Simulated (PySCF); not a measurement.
# Sn²⁺: spin, charge, geometry and surroundings

One physical setting of the base script is moved in each run, with the edits that it forces.

The runs use PySCF 2.14.0; method and basis as typed in the scripts.

5 further runs of the same task are left out: 1 for a known fault of the program, 4 that didn't finish.

### 1 The atom

Sn²⁺: 1 atom, charge 2, spin multiplicity 1.

### 2 Base script

input.py reads:

```python
from pyscf import gto, scf, mp

mol = gto.M(
    atom='Sn 0 0 0',
    basis='def2-svp',
    ecp={'Sn': 'def2-svp'},
    charge=2,
    spin=0,
    symmetry=True,
    verbose=3,
)
mf = scf.UHF(mol)
mf.kernel()
mp.MP2(mf, frozen=4).kernel()
mf.dip_moment()
print('orbital energies (hartree):', [e[max(0, n-3):n+3].round(4) for e, n in zip(mf.mo_energy, mol.nelec)])
```

The run is started by

```bash
> OMP_NUM_THREADS=1 python input.py
```

Its log is not repeated here.

In short: E(SCF) = -212.580155 Eh, E(MP2) − E(SCF) = -0.03900 Eh.

### 3 Charge +4

Run 1 changes charge: 2 → 4.

input.py: that of step 2 with these lines changed.

```diff
@@ -6,3 +6,3 @@
     ecp={'Sn': 'def2-svp'},
-    charge=2,
+    charge=4,
     spin=0,
```

The run is started by

```bash
> OMP_NUM_THREADS=1 python input.py
```

Standard output:

```text
converged SCF energy = -210.085695700592  <S^2> = -3.5527137e-15  2S+1 = 1
E(UMP2) = -210.093380108129  E_corr = -0.00768440753724888
E(SCS-UMP2) = -210.093084508847  E_corr = -0.00738880825518262

WARN: System has nonzero charge 4; the dipole moment is origin-dependent.
Location of origin: [0. 0. 0.]

Dipole moment(X, Y, Z, Debye):  0.00000,  0.00000,  0.00000
orbital energies (hartree): [array([-2.8533, -2.8533, -2.8533, -1.4409, -1.1188, -1.1188]), array([-2.8533, -2.8533, -2.8533, -1.4409, -1.1188, -1.1188])]
```

Wall time 0.85 s (1 thread of Arm Neoverse V1, shared host).

Outcome: E(SCF) = -210.085696 Eh (+67.8777 eV from the base), E(MP2) − E(SCF) = -0.00768 Eh.

### 4 Electric field 0.2 a.u.

Run 2 changes electric field: none → 0.2 a.u.; point-group symmetry: on → off.

input.py: that of step 2 with these lines changed.

```diff
@@ -8,3 +8,2 @@
     spin=0,
-    symmetry=True,
     verbose=3,
@@ -12,2 +11,7 @@
 mf = scf.UHF(mol)
+field = 0.2  # electric field along z, atomic units
+h = mf.get_hcore() + field*mol.intor('int1e_r')[2]
+mf.get_hcore = lambda *args: h
+e_nuc = mol.energy_nuc() - field*mol.atom_charges() @ mol.atom_coords()[:, 2]
+mf.energy_nuc = lambda *args: e_nuc
 mf.kernel()
```

The run is started by

```bash
> OMP_NUM_THREADS=1 python input.py
```

Standard output:

```text
converged SCF energy = -212.921545361609  <S^2> = 3.5527137e-15  2S+1 = 1
E(UMP2) = -212.950687349467  E_corr = -0.0291419878577942
E(SCS-UMP2) = -212.952214141893  E_corr = -0.030668780283725

WARN: System has nonzero charge 2; the dipole moment is origin-dependent.
Location of origin: [0. 0. 0.]

Dipole moment(X, Y, Z, Debye):  0.00000,  0.00000,  8.36422
orbital energies (hartree): [array([-2.0661, -2.0627, -1.2181, -0.6383, -0.5941, -0.5941]), array([-2.0661, -2.0627, -1.2181, -0.6383, -0.5941, -0.5941])]
```

It took 0.8 s on 1 thread of Arm Neoverse V1, shared host.

The electric field (0.2 a.u.) was meant as a poor choice, so the numbers below may not describe Sn²⁺ as the base run means it. Result: E(SCF) = -212.921545 Eh, E(MP2) − E(SCF) = -0.02914 Eh.

### 5 Quintet

Run 3 changes spin (2S): 0 → 4.

input.py: that of step 2 with these lines changed.

```diff
@@ -7,3 +7,3 @@
     charge=2,
-    spin=0,
+    spin=4,
     symmetry=True,
```

The run is started by

```bash
> OMP_NUM_THREADS=1 python input.py
```

Standard output:

```text
converged SCF energy = -211.383377567991  <S^2> = 6.0011819  2S+1 = 5.0004728
E(UMP2) = -211.39777271109  E_corr = -0.014395143098856
E(SCS-UMP2) = -211.393526907903  E_corr = -0.0101493399116263

WARN: System has nonzero charge 2; the dipole moment is origin-dependent.
Location of origin: [0. 0. 0.]

Dipole moment(X, Y, Z, Debye):  0.00000,  0.00000,  0.00000
orbital energies (hartree): [array([-1.3483, -0.9508, -0.9288, -0.6372, -0.2464, -0.1647]), array([-2.2479, -2.2273, -2.2163, -1.4594, -0.7549, -0.504 ])]
```

Wall time 0.83 s (1 thread of Arm Neoverse V1, shared host).

Outcome: E(SCF) = -211.383378 Eh (+32.5660 eV from the base), E(MP2) − E(SCF) = -0.01440 Eh, ⟨S²⟩ = 6.001.

This is not the lowest spin state: the same input with spin=0 ends 32.57 eV lower.

### 6 All runs together

```csv
run,E(SCF) (hartree),from base (eV),after the SCF
base,-212.580155,0,"MP2 correlation -1.061 eV, core frozen"
charge +4,-210.085696,+67.8777,"MP2 correlation -0.209 eV, core frozen"
electric field 0.2 a.u. (poor choice),-212.921545,not comparable,"MP2 correlation -0.793 eV, core frozen"
quintet,-211.383378,+32.5660,"MP2 correlation -0.392 eV, core frozen"
```

What this shows: The quintet solution found lies 32.57 eV above the base singlet at this geometry and level. Rows marked «poor choice» come from settings spoiled on purpose.
